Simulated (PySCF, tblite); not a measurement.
# C6H13O radical, a radical with neighbours: infrared bands, interaction energy and EPR parameters, part 2 of 3

tblite 0.8.0 and PySCF 2.14.0. Atoms count from 0, parts from 1. The steps go on from the part before.

## 5. g tensor and hyperfine couplings: B3LYP/pcH-1

Job settings and geometry (Å):

```
{"job": {"kind": "epr", "basis": "pcH-1"}, "charge": 0, "multiplicity": 2, "parts": [{"atoms": "0-16", "charge": 0, "multiplicity": 2}, {"atoms": "17-19", "charge": 0, "multiplicity": 1}]}
C      1.914148     0.492535    -1.294185
C      0.948158    -0.404841    -1.157420
C      0.549146    -1.025132     0.154309
C     -0.613897    -0.230748     0.642550
C     -0.385579     1.023897     1.403481
C     -1.969555    -0.465303     0.085197
H      2.544223     0.775147    -0.466987
H      2.129220     0.969852    -2.236777
H      0.327052    -0.677415    -2.001101
H      0.273008    -2.071697     0.003290
H      1.379114    -0.970478     0.861309
H     -0.615507     1.904794     0.794176
H     -1.046426     1.069601     2.272548
H      0.643205     1.099860     1.747197
H     -2.042160    -1.439912    -0.392111
H     -2.723652    -0.404551     0.872850
H     -2.230186     0.302908    -0.651785
O     -1.069919     2.167449    -1.885360
H     -0.829969     2.732016    -2.622373
H     -0.302093     1.621069    -1.682880
```

With the program's defaults for keys left out, this is: UKS B3LYP, pcH-1 on C H O, non-relativistic, mean-field spin-orbit, GIAO.

What it wrote:

```text
UKS, coarse grid
  cycle   1  E = -311.50024529  |g| = 6.05e-01
  cycle   2  E = -311.38616298  |g| = 8.35e-01
  cycle   3  E = -311.64700211  |g| = 7.11e-02
  cycle   4  E = -311.64866988  |g| = 3.37e-02
  cycle   5  E = -311.64919898  |g| = 5.92e-03
  cycle   6  E = -311.64921485  |g| = 4.03e-03
  cycle   7  E = -311.64922302  |g| = 1.75e-03
  cycle   8  E = -311.64922418  |g| = 4.40e-04
UKS, final grid
  cycle   1  E = -311.64922974  |g| = 5.09e-04
  cycle   2  E = -311.64922964  |g| = 6.96e-04
  cycle   3  E = -311.64922985  |g| = 1.08e-04
  cycle   4  E = -311.64922986  |g| = 2.74e-05
E = -311.64922986 Eh   <S^2> = 0.7546 (exact 0.7500)
g shifts (ppm)      1          2          3
  rmc          -145       -145       -145
  gc              0         21         30
  oz_so          25        677        679
  total        -119        553        564
hyperfine (MHz)  atom isotope    a_iso     a_fc   dipolar eigenvalues
    0   13C       4.79       4.79     -5.72     -4.60     10.32
    1   13C      70.96      70.96     -8.62     -3.24     11.86
    2   13C     -27.85     -27.85     -2.12      0.15      1.97
    3   13C     106.76     106.76    -78.75    -78.38    157.13
    4   13C     -30.30     -30.30     -1.87     -0.67      2.54
    5   13C     -31.74     -31.74     -2.01     -0.46      2.47
    6    1H      -2.62      -2.62     -2.24     -0.12      2.37
    7    1H      -0.78      -0.78     -3.24     -0.82      4.06
    8    1H      -1.84      -1.84     -3.22     -2.30      5.52
    9    1H      37.77      37.77     -4.81     -4.20      9.01
   10    1H      25.76      25.76     -5.12     -3.72      8.84
   11    1H     109.22     109.22     -4.35     -3.28      7.63
   12    1H      78.39      78.39     -4.64     -4.53      9.17
   13    1H       3.97       3.97     -4.76     -3.52      8.28
   14    1H       6.22       6.22     -4.68     -3.66      8.34
   15    1H      75.78      75.78     -4.55     -4.49      9.04
   16    1H     120.93     120.93     -4.82     -2.92      7.74
   17   17O      -1.81      -1.81     -0.35      0.12      0.22
   18    1H       0.04       0.04     -0.94     -0.77      1.70
   19    1H       0.06       0.06     -2.83     -2.02      4.85

== part 1 alone, relaxed ==
UKS, coarse grid
  cycle   1  E = -235.14402090  |g| = 3.51e-01
  cycle   2  E = -235.13132665  |g| = 3.93e-01
  cycle   3  E = -235.21294177  |g| = 2.21e-02
  cycle   4  E = -235.21314651  |g| = 1.60e-02
  cycle   5  E = -235.21326601  |g| = 6.37e-03
  cycle   6  E = -235.21328623  |g| = 2.74e-03
  cycle   7  E = -235.21329003  |g| = 1.25e-03
  cycle   8  E = -235.21329123  |g| = 2.73e-04
UKS, final grid
  cycle   1  E = -235.21336644  |g| = 3.06e-04
  cycle   2  E = -235.21336641  |g| = 4.10e-04
  cycle   3  E = -235.21336649  |g| = 5.09e-05
  cycle   4  E = -235.21336649  |g| = 2.36e-05
E = -235.21336649 Eh   <S^2> = 0.7542 (exact 0.7500)
g shifts (ppm)      1          2          3
  rmc          -143       -143       -143
  gc             -3         26         32
  oz_so           3        649        680
  total        -143        532        568
hyperfine (MHz)  atom isotope    a_iso     a_fc   dipolar eigenvalues
    0   13C       3.47       3.47     -3.84     -2.61      6.45
    1   13C      66.98      66.98     -7.25     -3.99     11.23
    2   13C     -27.69     -27.69     -2.16     -0.23      2.39
    3   13C     112.89     112.89    -79.09    -78.94    158.03
    4   13C     -29.92     -29.92     -1.66     -1.07      2.73
    5   13C     -31.41     -31.41     -1.72     -0.95      2.67
    6    1H      -1.23      -1.23     -1.62     -0.47      2.09
    7    1H       1.53       1.53     -2.27     -0.95      3.22
    8    1H      -2.29      -2.29     -3.71     -2.05      5.76
    9    1H      26.19      26.19     -5.02     -4.09      9.11
   10    1H      34.94      34.94     -5.11     -4.00      9.11
   11    1H     128.57     128.57     -4.38     -3.29      7.68
   12    1H      45.94      45.94     -4.85     -4.27      9.12
   13    1H      19.30      19.30     -4.93     -3.86      8.79
   14    1H      19.01      19.01     -4.91     -3.91      8.82
   15    1H      49.93      49.93     -4.86     -4.25      9.11
   16    1H     133.29     133.29     -4.63     -3.14      7.77
```

Run time: 4.4 min. Hardware: 1 thread of Intel Xeon at 2.50GHz, shared host; peak memory 1.1 GiB.

Principal g values 2.00220, 2.00287, 2.00288; g(iso) = 2.00265, against 2.00232 for a free electron.

Hyperfine couplings, nucleus by nucleus at this fixed geometry (no averaging over rotations):

| nuclei | isotope | a(iso) (MHz) | a(iso) (G, at g = 2.0023) | largest dipolar term (MHz) |
| --- | --- | --- | --- | --- |
| H16 | 1H | 120.9 | 43.2 | 7.7 |
| H11 | 1H | 109.2 | 39.0 | 7.6 |
| C3 | 13C | 106.8 | 38.1 | 157.1 |
| H12 | 1H | 78.4 | 28.0 | 9.2 |
| H15 | 1H | 75.8 | 27.0 | 9.0 |
| C1 | 13C | 71.0 | 25.3 | 11.9 |
| H9 | 1H | 37.8 | 13.5 | 9.0 |
| C5 | 13C | -31.7 | -11.3 | 2.5 |
| C4 | 13C | -30.3 | -10.8 | 2.5 |
| C2 | 13C | -27.9 | -9.9 | -2.1 |
| H10 | 1H | 25.8 | 9.2 | 8.8 |
| H14 | 1H | 6.2 | 2.2 | 8.3 |
| C0 | 13C | 4.8 | 1.7 | 10.3 |
| H13 | 1H | 4.0 | 1.4 | 8.3 |

Mulliken spin populations:

C0 0.07; C1 0.01; C2 -0.07; C3 0.94; C4 -0.08; C5 -0.08; H6 0.00; H7 0.00; H8 0.00; H9 0.02; H10 0.01; H11 0.05; H12 0.03; H13 0.00; H14 0.00; H15 0.03; H16 0.05; O17 0.00; H18 0.00; H19 0.00

In first order the couplings over 0.8 MHz of 1H give 876 distinct lines over 165.1 G.

What binding changes (parts relaxed alone, same level, their own basis):

| part | g(iso) alone | in the cluster |
| --- | --- | --- |
| 1 | 2.00264 | 2.00265 |

## 6. Interaction energy: PBE0/6-311++G**

The job, as its differences from that of step 5:

```diff
@@ -1,2 +1,2 @@
-{"job": {"kind": "epr", "basis": "pcH-1"}, "charge": 0, "multiplicity": 2, "parts": [{"atoms": "0-16", "charge": 0, "multiplicity": 2}, {"atoms": "17-19", "charge": 0, "multiplicity": 1}]}
+{"job": {"kind": "inter", "xc": "PBE0", "basis": "6-311++G**"}, "charge": 0, "multiplicity": 2, "parts": [{"atoms": "0-16", "charge": 0, "multiplicity": 2}, {"atoms": "17-19", "charge": 0, "multiplicity": 1}]}
 C      1.914148     0.492535    -1.294185
```

Method: PBE0/6-311++G** interaction energy, counterpoise and uncorrected, gas phase.

What it wrote:

```text
part 1, own basis, geometry of the cluster
coarse grid: 13336 points
cycle   1  E = -234.8990971827  dE =  5.057e-01  |g| = 3.102e-01  |ddm| = 3.131e+00
cycle   2  E = -234.8990212826  dE =  7.590e-05  |g| = 3.281e-01  |ddm| = 1.114e+00
cycle   3  E = -234.9564923926  dE = -5.747e-02  |g| = 2.232e-02  |ddm| = 7.243e-01
cycle   4  E = -234.9568251551  dE = -3.328e-04  |g| = 1.431e-02  |ddm| = 1.608e-01
cycle   5  E = -234.9569442347  dE = -1.191e-04  |g| = 4.592e-03  |ddm| = 6.204e-02
cycle   6  E = -234.9569582567  dE = -1.402e-05  |g| = 2.127e-03  |ddm| = 1.303e-02
cycle   7  E = -234.9569610289  dE = -2.772e-06  |g| = 1.016e-03  |ddm| = 7.684e-03
final grid: 126344 points
cycle   8  E = -234.9484045690  dE = -4.957e-05  |g| = 6.066e-03  |ddm| = 1.450e-01
cycle   9  E = -234.9483933355  dE =  1.123e-05  |g| = 7.628e-03  |ddm| = 2.965e-02
cycle  10  E = -234.9484234419  dE = -3.011e-05  |g| = 1.267e-03  |ddm| = 1.831e-02
cycle  11  E = -234.9484242370  dE = -7.951e-07  |g| = 1.665e-04  |ddm| = 1.743e-03
cycle  12  E = -234.9484242524  dE = -1.533e-08  |g| = 7.399e-05  |ddm| = 6.224e-04
cycle  13  E = -234.9484242554  dE = -3.045e-09  |g| = 2.407e-05  |ddm| = 2.760e-04
cycle  14  E = -234.9484242559  dE = -4.975e-10  |g| = 9.690e-06  |ddm| = 7.203e-05
converged SCF energy = -234.9484242559

part 2, own basis, geometry of the cluster
coarse grid: 2328 points
cycle   1  E = -76.2921623841  dE = -3.901e-03  |g| = 6.528e-01  |ddm| = 9.263e-01
cycle   2  E = -76.1893387515  dE =  1.028e-01  |g| = 9.973e-01  |ddm| = 7.821e-01
cycle   3  E = -76.3687588097  dE = -1.794e-01  |g| = 3.399e-02  |ddm| = 4.884e-01
cycle   4  E = -76.3689633184  dE = -2.045e-04  |g| = 4.240e-03  |ddm| = 1.662e-02
cycle   5  E = -76.3689656749  dE = -2.356e-06  |g| = 6.062e-04  |ddm| = 2.240e-03
final grid: 21952 points
cycle   6  E = -76.3719795407  dE = -1.265e-05  |g| = 3.380e-03  |ddm| = 6.668e-03
cycle   7  E = -76.3719779083  dE =  1.632e-06  |g| = 4.380e-03  |ddm| = 3.072e-03
cycle   8  E = -76.3719810455  dE = -3.137e-06  |g| = 3.392e-04  |ddm| = 1.966e-03
cycle   9  E = -76.3719810652  dE = -1.970e-08  |g| = 1.215e-05  |ddm| = 1.390e-04
cycle  10  E = -76.3719810652  dE = -3.182e-11  |g| = 2.638e-06  |ddm| = 8.842e-06
converged SCF energy = -76.3719810652

part 1, own basis, relaxed alone
coarse grid: 13336 points
cycle   1  E = -234.9016083874  dE =  5.052e-01  |g| = 3.101e-01  |ddm| = 2.969e+00
cycle   2  E = -234.9021060281  dE = -4.976e-04  |g| = 3.258e-01  |ddm| = 1.022e+00
cycle   3  E = -234.9587778431  dE = -5.667e-02  |g| = 2.190e-02  |ddm| = 6.855e-01
cycle   4  E = -234.9590754772  dE = -2.976e-04  |g| = 1.495e-02  |ddm| = 1.487e-01
cycle   5  E = -234.9591948932  dE = -1.194e-04  |g| = 5.613e-03  |ddm| = 6.120e-02
cycle   6  E = -234.9592116948  dE = -1.680e-05  |g| = 2.950e-03  |ddm| = 1.121e-02
cycle   7  E = -234.9592168151  dE = -5.120e-06  |g| = 1.106e-03  |ddm| = 7.003e-03
final grid: 126344 points
cycle   8  E = -234.9500098631  dE = -5.105e-05  |g| = 6.014e-03  |ddm| = 1.324e-01
cycle   9  E = -234.9500003574  dE =  9.506e-06  |g| = 7.378e-03  |ddm| = 2.538e-02
cycle  10  E = -234.9500281166  dE = -2.776e-05  |g| = 1.244e-03  |ddm| = 1.596e-02
cycle  11  E = -234.9500288888  dE = -7.722e-07  |g| = 1.562e-04  |ddm| = 1.611e-03
cycle  12  E = -234.9500289056  dE = -1.679e-08  |g| = 5.823e-05  |ddm| = 6.211e-04
cycle  13  E = -234.9500289082  dE = -2.582e-09  |g| = 2.722e-05  |ddm| = 2.745e-04
cycle  14  E = -234.9500289091  dE = -9.318e-10  |g| = 1.228e-05  |ddm| = 8.078e-05
converged SCF energy = -234.9500289091

part 2, own basis, relaxed alone
coarse grid: 2328 points
cycle   1  E = -76.2923768282  dE = -1.162e-03  |g| = 6.530e-01  |ddm| = 9.267e-01
cycle   2  E = -76.1904502779  dE =  1.019e-01  |g| = 9.952e-01  |ddm| = 7.798e-01
cycle   3  E = -76.3689013756  dE = -1.785e-01  |g| = 3.390e-02  |ddm| = 4.863e-01
cycle   4  E = -76.3691047659  dE = -2.034e-04  |g| = 4.221e-03  |ddm| = 1.658e-02
cycle   5  E = -76.3691071006  dE = -2.335e-06  |g| = 6.025e-04  |ddm| = 2.234e-03
final grid: 21952 points
cycle   6  E = -76.3720127881  dE = -1.278e-05  |g| = 3.510e-03  |ddm| = 7.462e-03
cycle   7  E = -76.3720109988  dE =  1.789e-06  |g| = 4.586e-03  |ddm| = 3.293e-03
cycle   8  E = -76.3720144388  dE = -3.440e-06  |g| = 3.266e-04  |ddm| = 2.041e-03
cycle   9  E = -76.3720144571  dE = -1.830e-08  |g| = 1.114e-05  |ddm| = 1.399e-04
cycle  10  E = -76.3720144571  dE = -2.942e-11  |g| = 2.555e-06  |ddm| = 8.734e-06
converged SCF energy = -76.3720144571

cluster
final grid: 148296 points
cycle   1  E = -311.3255859732  dE = -4.613e-03  |g| = 2.321e-02  |ddm| = 2.644e+00
cycle   2  E = -311.3255941659  dE = -8.193e-06  |g| = 2.661e-02  |ddm| = 1.361e-01
cycle   3  E = -311.3258640629  dE = -2.699e-04  |g| = 4.339e-03  |ddm| = 1.343e-01
cycle   4  E = -311.3258712433  dE = -7.180e-06  |g| = 1.029e-03  |ddm| = 2.354e-02
cycle   5  E = -311.3258718072  dE = -5.640e-07  |g| = 4.952e-04  |ddm| = 6.919e-03
cycle   6  E = -311.3258719419  dE = -1.347e-07  |g| = 1.387e-04  |ddm| = 2.919e-03
cycle   7  E = -311.3258719551  dE = -1.326e-08  |g| = 8.179e-05  |ddm| = 6.211e-04
cycle   8  E = -311.3258719611  dE = -5.988e-09  |g| = 3.132e-05  |ddm| = 3.222e-04
cycle   9  E = -311.3258719630  dE = -1.836e-09  |g| = 1.424e-05  |ddm| = 2.008e-04
cycle  10  E = -311.3258719636  dE = -6.330e-10  |g| = 9.801e-06  |ddm| = 9.356e-05
converged SCF energy = -311.3258719636

part 1 in the basis of the cluster
final grid: 148296 points
cycle   1  E = -234.9486109807  dE = -1.899e-04  |g| = 8.741e-04  |ddm| = 1.090e+00
cycle   2  E = -234.9486115881  dE = -6.074e-07  |g| = 2.757e-04  |ddm| = 5.499e-02
cycle   3  E = -234.9486115912  dE = -3.081e-09  |g| = 2.763e-04  |ddm| = 3.516e-03
cycle   4  E = -234.9486116285  dE = -3.727e-08  |g| = 7.507e-05  |ddm| = 7.213e-04
cycle   5  E = -234.9486116314  dE = -2.877e-09  |g| = 1.362e-05  |ddm| = 2.109e-04
cycle   6  E = -234.9486116315  dE = -9.055e-11  |g| = 2.749e-06  |ddm| = 2.867e-05
converged SCF energy = -234.9486116315

part 2 in the basis of the cluster
final grid: 148296 points
cycle   1  E = -76.3726896773  dE = -7.130e-04  |g| = 3.651e-03  |ddm| = 2.581e+00
cycle   2  E = -76.3726935867  dE = -3.909e-06  |g| = 2.976e-03  |ddm| = 2.388e-01
cycle   3  E = -76.3726948536  dE = -1.267e-06  |g| = 1.199e-03  |ddm| = 2.685e-02
cycle   4  E = -76.3726950980  dE = -2.444e-07  |g| = 1.025e-04  |ddm| = 9.556e-03
cycle   5  E = -76.3726950998  dE = -1.822e-09  |g| = 2.561e-06  |ddm| = 1.877e-03
cycle   6  E = -76.3726950998  dE = -3.709e-12  |g| = 7.375e-07  |ddm| = 7.706e-05
converged SCF energy = -76.3726950998

Interaction energy (kcal/mol)
  counterpoise       -2.865
  uncorrected        -3.435
  dispersion part     0.000
  deformation         1.028
  binding            -1.837

Decomposition of the uncorrected value (kcal/mol)
  electrostatic      -5.486
  Pauli               5.125
  orbital            -3.074
  dispersion          0.000

Charge of each part in the cluster: 0.009 -0.009
```

Wall time 5.1 min (1 thread of Intel Xeon at 2.50GHz, shared host); peak memory 0.82 GiB.

In short: -2.86 kcal/mol with counterpoise, basis-set superposition error 0.57.

[end of part 2 of 3]
